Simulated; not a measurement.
# TiAs: from a guess to a relaxed structure, part 2 of 2

Where does this trial cell of TiAs go when cell and atoms are let free?

DFT PBE, scalar-relativistic, plane waves, PAW. The steps go on from the part before.

## 5. Full relaxation

The end of the coarse run is made exact in the group found at a tolerance of 0.06 Å and reduced to its primitive cell.

File input.yaml:

```yaml
crystal:
  lattice:
    - [3.1991929888, 0.0, 0.0]
    - [0.0, 3.1991929888, 0.0]
    - [0.0, 0.0, 3.1991929888]
  atoms:
    - { symbol: Ti, position: [0.5, 0.5, 0.5] }
    - { symbol: As, position: [0.0, 0.0, 0.0] }
basis:
  ecutwfc: 420
kpoints:
  mp_grid: { grid: [18, 18, 18] }
hamiltonian:
  xc: pbe
scf:
  occupations: { method: gaussian, width: 0.1 }
output:
  forces: true
  stress: true
  eigenvalues: true
  write_density: true
  write_potential: true
  elf: true
  volumetric_format: npy
relax:
  adjacent_minimum: "off"
  f_tol: 0.01
  max_steps: 80
  cell: { stress_tol: 0.05 }
```

Launch:

```
$ dft run input.yaml --threads 1 --pin off --max-ram 2048MiB --backend cpu --events-out ev --progress --plain --runs-dir out
```

Standard output:

```text
Warning: RAYON_NUM_THREADS=1 ignored (pool sized by the plan → 1); use --threads N
Engine: dft, x86_64-unknown-linux-gnu
Pseudopotentials: kind: paw
Pseudopotential: Ti, paw, valence charge 12, recommended cutoff 420 eV (normal), Ti.paw
Pseudopotential: As, paw, valence charge 15, recommended cutoff 420 eV (normal), As.paw
Functional definition: PBE
  parameter kappa = 0.804
  parameter beta = 0.06672455060314922
  exchange = pbe_x(kappa = kappa, mu = beta*pi^2/3)
  correlation = pbe_c(beta = beta)
Crystal: 2 atoms, lattice volume = 32.743 Å³
Basis set: ecut = 420 eV, 619 PW (Γ), exchange–correlation on 48×48×48 points (8 copies of the dense FFT grid, shifted against one another)
Bands: 18, of which v1, the nominal top of the filled ones, is band 14 counted from 1 (13 counted from 0)
Symmetry: 48 space group operations
Space group: Pm-3m (ITA 221), of the structure as read, at distance tolerance 3.2e-5 Å
k-points: 220 of 5832
Non-local potential: Ti, projectors of the file, l = 0: 3, l = 1: 2, l = 2: 3, l = 3: 1
Non-local potential: As, projectors of the file, l = 0: 2, l = 1: 2, l = 2: 3, l = 3: 1
PAW form: soft (Blöchl's): semilocal exchange-correlation on the pseudo side does not see the compensation charge
PAW one-centre angular grid: Ti, 590 points (default); XC on 64 Gauss nodes
PAW one-centre angular grid: As, 590 points (default); XC on 64 Gauss nodes
Initial density: superposition of atomic densities (neutral atoms: chi_scale 0, normalization atom), corrected by the library's trained network
Initial wavefunctions: pseudopotential atomic-orbital guess
Functional: x = pbe(κ = 0.804, μ = 0.2195149727645171), c = pbe(β = 0.06672455060314922)
SCF iter   1: F=—  HF=-7356.966145 eV  |F-HF|=—  |Δ(HF+E_count)|=         —  Δρ=3.17e-3  dr2=3.51e-3  ethr=1.77e-3  ⟨swp⟩=5.0  Hψ=15984  notcnv=0
preconditioner: auto → none  [metal: Δε(μ)=0.001 eV  Ē_g=6.736 eV  σ=0.100 eV  W_gap=0.01  n_scr=6 (ndim 8)  ℏωp=19.5 eV  f_vac=0.000  D(μ)=2.46/eV (n_scr^D=26)  sad-step TF]
SCF iter   2: F=—  HF=-7356.966048 eV  |F-HF|=—  |Δ(HF+E_count)|=   9.74e-5  Δρ=2.20e-3  dr2=2.02e-3  ethr=1.30e-5  ⟨swp⟩=1.0  Hψ=5723  notcnv=0
SCF iter   3: F=—  HF=-7356.966019 eV  |F-HF|=—  |Δ(HF+E_count)|=   2.85e-5  Δρ=3.72e-4  dr2=7.29e-5  ethr=7.46e-6  ⟨swp⟩=2.4  Hψ=5559  notcnv=0
SCF iter   4: F=—  HF=-7356.965966 eV  |F-HF|=—  |Δ(HF+E_count)|=   5.35e-5  Δρ=1.53e-4  dr2=3.58e-6  ethr=2.70e-7  ⟨swp⟩=2.0  Hψ=6575  notcnv=0
SCF iter   5: F=—  HF=-7356.965967 eV  |F-HF|=—  |Δ(HF+E_count)|=   1.52e-6  Δρ=5.45e-5  dr2=5.45e-7  ethr=1.32e-8  ⟨swp⟩=2.0  Hψ=6666  notcnv=0
SCF iter   6: F=-7356.965967 eV  HF=-7356.965967 eV  |F-HF|=3.15e-8  |Δ(HF+E_count)|=   3.40e-8  Δρ=8.68e-6  dr2=1.42e-8  ethr=3.70e-10  ⟨swp⟩=8.2  Hψ=25953  notcnv=0
SCF 1 converged in 6 iterations: F = -7356.965967 eV  dr2 = 1.42e-8
  Residual-converged pass: ⟨swp⟩=1.0  Hψ=4840  notcnv=0  max |occ|·‖R‖ = 7.0e-9 eV (tolerance 1.0e-8 eV)  dr2=1.42e-8  dr2_onsite=3.73e-8  max |Δocc| = 3.6e-10
relax step   1: F+E_penalty+E_count = -7356.96596731 eV  Δ(F+E_penalty+E_count) = +0.000e0 eV  max|allowed force component| = 1.085e-29 eV/Å  Δτ_max = 0.0000 Å  P = -0.518 GPa  Ω = 32.743 Å³  (6 SCF iters, dr2 threshold 1.00e-7 eV, accepted)
Crystal: 2 atoms, lattice volume = 32.501 Å³
Initial density: handed on by an earlier stage of this run
Initial wavefunctions: those handed on with the density
iter 1 solved again at ethr=8.68e-7 eV; its pass at ethr=3.10e-3 eV (dr2=2.34e-4 eV) is discarded
SCF iter   1: F=—  HF=-7356.966172 eV  |F-HF|=—  |Δ(HF+E_count)|=         —  Δρ=5.91e-4  dr2=2.24e-4  ethr=8.68e-7  ⟨swp⟩=2.1  Hψ=19382  notcnv=0
preconditioner: auto → none  [metal: Δε(μ)=0.001 eV  Ē_g=6.763 eV  σ=0.100 eV  W_gap=0.01  n_scr=6 (ndim 8)  ℏωp=19.5 eV  f_vac=0.000  D(μ)=2.43/eV (n_scr^D=26)]
SCF iter   2: F=—  HF=-7356.966138 eV  |F-HF|=—  |Δ(HF+E_count)|=   3.45e-5  Δρ=2.53e-4  dr2=3.98e-5  ethr=8.28e-7  ⟨swp⟩=1.1  Hψ=3980  notcnv=0
SCF iter   3: F=—  HF=-7356.966112 eV  |F-HF|=—  |Δ(HF+E_count)|=   2.55e-5  Δρ=1.92e-5  dr2=1.05e-7  ethr=1.48e-7  ⟨swp⟩=2.0  Hψ=4572  notcnv=0
iter 4 did not close the SCF: its close was put off for the readings that it lacked (scf_convergence_deferred on its scf_iter line)
SCF iter   4: F=-7356.966112 eV  HF=-7356.966112 eV  |F-HF|=3.14e-9  |Δ(HF+E_count)|=   2.67e-8  Δρ=8.68e-6  dr2=1.28e-8  ethr=3.90e-10  ⟨swp⟩=2.0  Hψ=6658  notcnv=0
iter 5 did not close the SCF: its close was put off for the readings that it lacked (scf_convergence_deferred on its scf_iter line)
SCF iter   5: F=-7356.966112 eV  HF=-7356.966112 eV  |F-HF|=7.21e-10  |Δ(HF+E_count)|=   6.01e-9  Δρ=1.58e-6  dr2=1.12e-9  ethr=4.76e-11  ⟨swp⟩=2.0  Hψ=6506  notcnv=0
SCF iter   6: F=-7356.966112 eV  HF=-7356.966112 eV  |F-HF|=1.27e-11  |Δ(HF+E_count)|=  6.64e-11  Δρ=2.74e-7  dr2=2.65e-11  ethr=4.15e-12  ⟨swp⟩=3.9  Hψ=17771  notcnv=0
SCF 2 converged in 6 iterations: F = -7356.966112 eV  dr2 = 2.65e-11
relax step   2: F+E_penalty+E_count = -7356.96611233 eV  Δ(F+E_penalty+E_count) = -1.450e-4 eV  max|allowed force component| = 7.363e-30 eV/Å  Δτ_max = 0.0000 Å  P = +0.379 GPa  Ω = 32.501 Å³  energy of the carried Pulay correction = +3.531e-5 eV  (6 SCF iters, dr2 threshold 2.00e-7 eV, accepted)
Crystal: 2 atoms, lattice volume = 32.603 Å³
iter 1 solved again at ethr=1.62e-7 eV; its pass at ethr=3.10e-3 eV (dr2=4.38e-5 eV) is discarded
SCF iter   1: F=—  HF=-7356.966243 eV  |F-HF|=—  |Δ(HF+E_count)|=         —  Δρ=2.50e-4  dr2=4.03e-5  ethr=1.62e-7  ⟨swp⟩=2.2  Hψ=19885  notcnv=0
preconditioner: auto → none  [metal: Δε(μ)=0.005 eV  Ē_g=6.752 eV  σ=0.100 eV  W_gap=0.03  n_scr=6 (ndim 8)  ℏωp=19.5 eV  f_vac=0.000  D(μ)=2.44/eV (n_scr^D=26)]
SCF iter   2: F=—  HF=-7356.966218 eV  |F-HF|=—  |Δ(HF+E_count)|=   2.46e-5  Δρ=1.08e-4  dr2=7.23e-6  ethr=1.49e-7  ⟨swp⟩=1.1  Hψ=3979  notcnv=0
iter 3 did not close the SCF: its close was put off for the readings that it lacked (scf_convergence_deferred on its scf_iter line)
SCF iter   3: F=-7356.966217 eV  HF=-7356.966217 eV  |F-HF|=3.42e-8  |Δ(HF+E_count)|=   1.25e-6  Δρ=8.19e-6  dr2=1.86e-8  ethr=2.68e-8  ⟨swp⟩=2.0  Hψ=4559  notcnv=0
iter 4 did not close the SCF: its close was put off for the readings that it lacked (scf_convergence_deferred on its scf_iter line)
SCF iter   4: F=-7356.966217 eV  HF=-7356.966217 eV  |F-HF|=5.95e-10  |Δ(HF+E_count)|=   5.12e-9  Δρ=3.65e-6  dr2=2.21e-9  ethr=6.88e-11  ⟨swp⟩=2.0  Hψ=6670  notcnv=0
iter 5 did not close the SCF: its close was put off for the readings that it lacked (scf_convergence_deferred on its scf_iter line)
SCF iter   5: F=-7356.966217 eV  HF=-7356.966217 eV  |F-HF|=1.00e-10  |Δ(HF+E_count)|=   1.12e-9  Δρ=7.04e-7  dr2=1.92e-10  ethr=8.18e-12  ⟨swp⟩=2.0  Hψ=6598  notcnv=0
SCF iter   6: F=-7356.966217 eV  HF=-7356.966217 eV  |F-HF|=2.73e-12  |Δ(HF+E_count)|=  2.73e-11  Δρ=1.27e-7  dr2=5.23e-12  ethr=1.00e-12  ⟨swp⟩=4.0  Hψ=16204  notcnv=0
SCF 3 converged in 6 iterations: F = -7356.966217 eV  dr2 = 5.23e-12
relax step   3: F+E_penalty+E_count = -7356.96621679 eV  Δ(F+E_penalty+E_count) = -1.045e-4 eV  max|allowed force component| = 1.091e-29 eV/Å  Δτ_max = 0.0000 Å  P = -0.003 GPa  Ω = 32.603 Å³  energy of the carried Pulay correction = +2.043e-5 eV  (6 SCF iters, dr2 threshold 2.00e-7 eV, accepted)
Initial wavefunctions: pseudopotential atomic-orbital guess (no wavefunctions were taken with the density)
iter 1 solved again at ethr=9.70e-9 eV; its pass at ethr=3.10e-3 eV (dr2=2.62e-6 eV) is discarded
SCF iter   1: F=—  HF=-7356.966216 eV  |F-HF|=—  |Δ(HF+E_count)|=         —  Δρ=3.30e-6  dr2=6.19e-10  ethr=9.70e-9  ⟨swp⟩=3.0  Hψ=26912  notcnv=0
preconditioner: auto → none  [metal: Δε(μ)=0.004 eV  Ē_g=6.750 eV  σ=0.100 eV  W_gap=0.02  n_scr=6 (ndim 8)  ℏωp=19.5 eV  f_vac=0.000  D(μ)=2.44/eV (n_scr^D=26)]
SCF iter   2: F=—  HF=-7356.966198 eV  |F-HF|=—  |Δ(HF+E_count)|=   1.80e-5  Δρ=1.90e-6  dr2=2.79e-10  ethr=2.29e-12  ⟨swp⟩=2.0  Hψ=6967  notcnv=0
SCF iter   3: F=—  HF=-7356.966198 eV  |F-HF|=—  |Δ(HF+E_count)|=  2.38e-10  Δρ=6.76e-7  dr2=2.96e-11  ethr=1.03e-12  ⟨swp⟩=2.0  Hψ=4914  notcnv=0
iter 4 did not close the SCF: its close was put off for the readings that it lacked (scf_convergence_deferred on its scf_iter line)
SCF iter   4: F=-7356.966198 eV  HF=-7356.966198 eV  |F-HF|=1.82e-12  |Δ(HF+E_count)|=  4.55e-11  Δρ=1.03e-7  dr2=1.57e-12  ethr=1.00e-12  ⟨swp⟩=1.0  Hψ=3960  notcnv=0
iter 5 did not close the SCF: its close was put off for the readings that it lacked (scf_convergence_deferred on its scf_iter line)
SCF iter   5: F=-7356.966198 eV  HF=-7356.966198 eV  |F-HF|=1.82e-12  |Δ(HF+E_count)|=  1.82e-12  Δρ=6.33e-9  dr2=1.00e-14  ethr=1.00e-12  ⟨swp⟩=1.0  Hψ=3960  notcnv=0
iter 6 did not close the SCF: its close was put off for the readings that it lacked (scf_convergence_deferred on its scf_iter line)
SCF iter   6: F=-7356.966198 eV  HF=-7356.966198 eV  |F-HF|=9.09e-13  |Δ(HF+E_count)|=  9.09e-13  Δρ=2.14e-9  dr2=5.96e-16  ethr=1.00e-12  ⟨swp⟩=1.0  Hψ=3960  notcnv=0
iter 7 did not close the SCF: its close was put off for the readings that it lacked (scf_convergence_deferred on its scf_iter line)
SCF iter   7: F=-7356.966198 eV  HF=-7356.966198 eV  |F-HF|=0.00e0  |Δ(HF+E_count)|=  9.09e-13  Δρ=5.35e-10  dr2=8.93e-17  ethr=1.00e-12  ⟨swp⟩=1.0  Hψ=3960  notcnv=0
SCF iter   8: F=-7356.966198 eV  HF=-7356.966198 eV  |F-HF|=0.00e0  |Δ(HF+E_count)|=    0.00e0  Δρ=6.68e-11  dr2=7.10e-19  ethr=1.00e-12  ⟨swp⟩=1.1  Hψ=8819  notcnv=0
SCF 4 converged in 8 iterations: F = -7356.966198 eV  dr2 = 7.10e-19
relax step   4: F+E_penalty+E_count = -7356.96619756 eV  Δ(F+E_penalty+E_count) = +1.923e-5 eV  max|allowed force component| = 1.223e-29 eV/Å  Δτ_max = 0.0000 Å  P = -0.002 GPa  Ω = 32.603 Å³  stress off target by 2.45e-3 GPa  SCF on the basis re-selected at this cell (its energy is not comparable with the rows above)  (8 SCF iters)
basis re-selected at this cell: Δ(F+E_penalty+E_count) = +1.923e-5 eV, ΔP = +0.000 GPa vs the last step (what re-selecting the basis moved, of the pressure what is left beyond the Pulay correction that the steps carried, after the strain that the cell walked since its last selection, with what the two solves' SCF thresholds leave and, on support functions, any second-order correction that the steps lacked; it is no measure of the basis error at this ecutwfc). This SCF's stress stands 2.45e-3 GPa from its target on what of the cell is left free (relax.cell.stress_tol is 5.00e-2 GPa) and its largest allowed force component is 1.22e-29 eV/Å (relax.f_tol is 1.00e-2 eV/Å): within both
SCF converged after 8 iterations
Free energy (F): -7356.966198 eV
Harris-Foulkes:  -7356.966198 eV  (|F-HF|=0.00e0)
Internal energy: -7356.954009 eV  (E = F + TS)
E sigma→0 (E₀):  -7356.960103 eV
Entropy (-TS):   -0.012189 eV (-6.094 meV/atom)
Fermi energy:    14.651781 eV
--- Per-component energies (eV) ---
  E_band       = -308.973888
  E_kinetic    = 377.954580
  E_local      = -2120.824729  (includes V_loc(G=0)·N_el)
  E_nonlocal   = -661.497450
  E_hartree    = 1119.178616
  E_xc         = -178.228399
  E_vxc        = -203.357764  (∫ρ·V_xc dr)
  E_paw        = -2883.305739  (= ΣΔE_a)
  E_vpaw       = 60.394113  (= ΣTr[D̂ρ^β])
  E_aug_tail   = 0.000129  (compensation charges beyond the density's cutoff)
  E_ewald      = -3010.231017
  E_smearing   = -0.012189  (= −TS)
  E_closure    = 0.000000  (closes the sum)
  Σ components = -7356.966198   (vs F -7356.966198, Δ=0.00e0)
--- Forces (eV/Å), atoms counted from 1 ---
  atom   1  Ti     0.00000000     0.00000000    -0.00000000
  atom   2  As     0.00000000     0.00000000     0.00000000
  max |Σ_I F_I| component: 2.60e-29 eV/Å
--- Stress (GPa, compression-positive) ---
       -0.002454      -0.000000      -0.000000
        0.000000      -0.002454      -0.000000
       -0.000000      -0.000000      -0.002454
  P = ⅓ Tr σ = -0.0025 GPa (-0.025 kbar)
--- Band table (eV; the first three rows and the last of 220) ---
  k-point 0: bands = ["-42.2168", "-20.6141", "-20.6141", "-20.6047", "-20.6047", "-20.6047", "-18.4238", "-18.4238", "-18.4238", "1.3746", "13.4131", "13.4131", "15.4248", "15.4248", "15.4248", "16.5041", "16.5041", "16.5041"]
  k-point 1: bands = ["-42.2164", "-20.6141", "-20.6136", "-20.6050", "-20.6050", "-20.6047", "-18.4289", "-18.4232", "-18.4232", "1.4151", "13.2461", "13.4328", "15.2821", "15.2821", "15.3693", "16.5087", "16.6787", "16.6787"]
  k-point 2: bands = ["-42.2152", "-20.6140", "-20.6121", "-20.6060", "-20.6060", "-20.6047", "-18.4435", "-18.4212", "-18.4212", "1.5354", "12.7345", "13.4904", "14.9932", "14.9932", "15.3449", "16.5219", "17.0641", "17.0641"]
  k-point 219: bands = ["-42.1762", "-20.6269", "-20.6269", "-20.6269", "-20.5851", "-20.5851", "-18.5263", "-18.5263", "-18.5263", "6.3547", "9.9016", "9.9016", "9.9016", "17.4430", "17.4430", "17.8579", "17.8579", "17.8579"]
--- Relaxed structure (3 steps of the walk, 3 accepted, 1 SCFs on fresh bases) ---
  F+E_penalty+E_count = -7356.96619756 eV   max|allowed force component| = 1.223e-29 eV/Å   (the final SCF, on the basis selected at the relaxed cell)
  cell:  # Å, volume = 32.6027 Å³
    - [3.194609703659641, -5.216060266048763e-35, -8.024708101613483e-35]
    - [-1.163582674733955e-34, 3.194609703659641, 1.6049416203226965e-35]
    - [-8.024708101613483e-35, 1.6049416203226965e-35, 3.194609703659641]
  atoms:
    - { symbol: Ti, position: [0.49999999999999994, 0.49999999999999994, 0.49999999999999994] }
    - { symbol: As, position: [6.6628149566377606e-37, -2.513455854232436e-88, -2.351581749397537e-37] }
```

It took 16 s on 1 thread of Intel Xeon 6975P-C (Granite Rapids), shared host; peak memory 0.51 GiB.

The steps of the relaxation:

```
step  energy from step 1 (eV/cell)  largest force component (eV/Å)  pressure (GPa)  volume (Å³)
   1                        0.0000                          0.0000           -0.52        32.74
   2                       -0.0001                          0.0000            0.38        32.50
   3                       -0.0003                          0.0000            0.00        32.60
   4                       -0.0002                          0.0000            0.00        32.60
```

Step 1 is the start. Step 4 repeats the geometry before it on a plane-wave basis chosen anew for that cell, so its energy need not be comparable with the rows above.

|  | before | after | change |
| --- | --- | --- | --- |
| a (Å) | 3.199 | 3.195 | -0.1 % |
| b (Å) | 3.199 | 3.195 | -0.1 % |
| c (Å) | 3.199 | 3.195 | -0.1 % |
| volume (Å³/atom) | 16.37 | 16.30 | -0.4 % |
| shortest distance (Å) | 2.771 | 2.767 | -0.1 % |
| space group (0.01 Å) | Pm-3m | Pm-3m | same |

Forces and stress were held to the start's 48 operations: a distortion of lower symmetry was not tested.

Density in a lattice plane of the grid's cell (edges 3.19 and 3.19 Å, at 0.000 of the third edge), which holds As.

Ten even steps from '0' (0.15 e/Å³) to '9' (33.88 e/Å³):
```
764210000000000000001246
443100000000000000000134
211000000000000000000011
000000000000000000000000
000000000000000000000000
000000000000000000000000
000000000000000000000000
000000000000000000000000
000000000000000000000000
000000000000000000000000
000000000000000000000000
000000000000000000000000
000000000000000000000000
000000000000000000000000
000000000000000000000000
000000000000000000000000
211000000000000000000011
443100000000000000000134
764210000000000000001246
986310000000000000001368
```
Columns run along the first of these edges and rows up along the second, over one cell in 24 and 20 even steps from the bottom left corner. Atoms in the plane (fractional): As at (0.00, 1.00).

ELF in the same plane.

Ten even steps from ' ' (0.19) to '@' (0.65):
```
      ::++##@@%%##**--..  ..--**##%%@@##++::    
  ..::==##%%@@@@%%**--..  ..--**%%@@@@%%##==::..
--==++##%%@@@@@@%%**--::..::--**%%@@@@@@%%##++==
**##%%@@@@@@@@@@##**--::..::--**##@@@@@@@@@@%%##
@@@@@@@@@@@@@@%%##++--::..::--++##%%@@@@@@@@@@@@
%%%%%%@@@@@@%%##**==--::..::--==**##%%@@@@@@%%%%
############**++==--::::::::::--==++**##########
==============----::::::::::::::----============
::::::::::::::::::::::::::::::::::::::::::::::::
        ........::::::::::::::::::........      
::::::::::::::::::::::::::::::::::::::::::::::::
==============----::::::::::::::----============
############**++==--::::::::::--==++**##########
%%%%%%@@@@@@%%##**==--::..::--==**##%%@@@@@@%%%%
@@@@@@@@@@@@@@%%##++--::..::--++##%%@@@@@@@@@@@@
**##%%@@@@@@@@@@##**--::..::--**##@@@@@@@@@@%%##
--==++##%%@@@@@@%%**--::..::--**%%@@@@@@%%##++==
  ..::==##%%@@@@%%**--..  ..--**%%@@@@%%##==::..
      ::++##@@%%##**--..  ..--**##%%@@##++::    
--    ..==##@@%%##**--..  ..--**##%%@@##==..    
```
Columns run along the first of these edges and rows up along the second, over one cell in 24 and 20 even steps from the bottom left corner. Atoms in the plane (fractional): As at (0.00, 1.00).

Both are smooth fields of the valence electrons: close to the nuclei they are not physical.

Outside the cores ELF peaks at 0.67 on the As–Ti line, 1.0 Å from As.

## 6. Variant: occupations.method methfessel_paxton, occupations.width 0.05, preconditioner none

File input.yaml:

```yaml
crystal:
  lattice:
    - [3.1946097037, 0.0, 0.0]
    - [0.0, 3.1946097037, 0.0]
    - [0.0, 0.0, 3.1946097037]
  atoms:
    - { symbol: Ti, position: [0.5, 0.5, 0.5] }
    - { symbol: As, position: [0.0, 0.0, 0.0] }
basis:
  ecutwfc: 420
kpoints:
  mp_grid: { grid: [18, 18, 18] }
hamiltonian:
  xc: pbe
scf:
  occupations: { method: methfessel_paxton, width: 0.05 }
  mixing: { preconditioner: none }
output:
  forces: true
  eigenvalues: true
  stress: true
```

Launch:

```
$ dft run input.yaml --threads 1 --pin off --max-ram 2048MiB --backend cpu --events-out ev --progress --plain --runs-dir out
```

Standard output, shortened:

```text
Warning: RAYON_NUM_THREADS=1 ignored (pool sized by the plan → 1); use --threads N
[...]
[... 4 set-up lines as earlier in the session ...]
[...]
Crystal: 2 atoms, lattice volume = 32.603 Å³
Basis set: ecut = 420 eV, 619 PW (Γ), exchange–correlation on 48×48×48 points (8 copies of the dense FFT grid, shifted against one another)
Bands: 18, of which v1, the nominal top of the filled ones, is band 14 counted from 1 (13 counted from 0)
[... 2 set-up lines as earlier in the session ...]
k-points: 220 of 5832
[...]
SCF iter   1: F=—  HF=-7356.959982 eV  |F-HF|=—  |Δ(HF+E_count)|=         —  Δρ=3.07e-3  dr2=3.25e-3  ethr=1.77e-3  ⟨swp⟩=5.1  Hψ=16017  notcnv=0
[...]
SCF converged after 7 iterations
Stability not checked: this state was not tested for a lower state beside it, because cold or Methfessel-Paxton smearing, or corrected tetrahedra, fill the levels in a way that the test cannot read (fill_not_monotonic; see scf.lower_state_search)
Free energy (F): -7356.959853 eV
[...]
E sigma→0 (E₀):  -7356.959770 eV
Entropy (-TS):   -0.000333 eV (-0.166 meV/atom)
Fermi energy:    14.650409 eV
[...]
--- Forces (eV/Å), atoms counted from 1 ---
  atom   1  Ti     0.00000000    -0.00000000     0.00000000
  atom   2  As    -0.00000000     0.00000000     0.00000000
[...]
--- Stress (GPa, compression-positive) ---
       -0.047283       0.000000       0.000000
       -0.000000      -0.047283       0.000000
        0.000000       0.000000      -0.047283
  P = ⅓ Tr σ = -0.0473 GPa (-0.473 kbar)
--- Band table (eV; the first three rows and the last of 220) ---
  k-point 0: bands = ["-42.2168", "-20.6173", "-20.6173", "-20.6079", "-20.6079", "-20.6079", "-18.4238", "-18.4238", "-18.4238", "1.3734", "13.4131", "13.4131", "15.4236", "15.4236", "15.4236", "16.5044", "16.5044", "16.5044"]
[...]
```

Wall time 3.5 s (1 thread of Intel Xeon 6975P-C (Granite Rapids), shared host); peak memory 0.46 GiB.

| run | ending | energy change | pressure (GPa) | gap (eV) | force (eV/Å) | cycles | time |
| --- | --- | --- | --- | --- | --- | --- | --- |
| step 5 | converged | 0 | 0.0 | 0.00 | 0.00 | - | 16 s |
| variant | converged | +0.2 meV/atom (σ→0) | 0.0 | 0.00 | 0.00 | 7 | 3.5 s |

Changing the smearing and mixing hardly moves the energy: +0.2 meV/atom.

## 7. Results

The summary covers parts 1 to 2. Changes of volume or cell count from the first structure of part 1.

| quantity | value |
| --- | --- |
| symmetry at the end (tolerance 0.05 Å) | space group Pm-3m (No. 221) |
| conventional cell | a = 3.195 Å, b = 3.195 Å, c = 3.195 Å, α = 90.00°, β = 90.00°, γ = 90.00° |
| volume | 16.30 Å³/atom |
| energy over the elements | -0.58 eV/atom |
| gap on the mesh | none (metal) |

In words: The space group Pm-3m (No. 221) is kept, and the volume per atom shrinks by 8.2 % from the first guess. A negative formation energy is needed for stability but isn't enough; other structures and compounds were not set against it here. No finished test with a distortion of lower symmetry is shown, so the end may be a saddle point. Other magnetic orders were not searched.
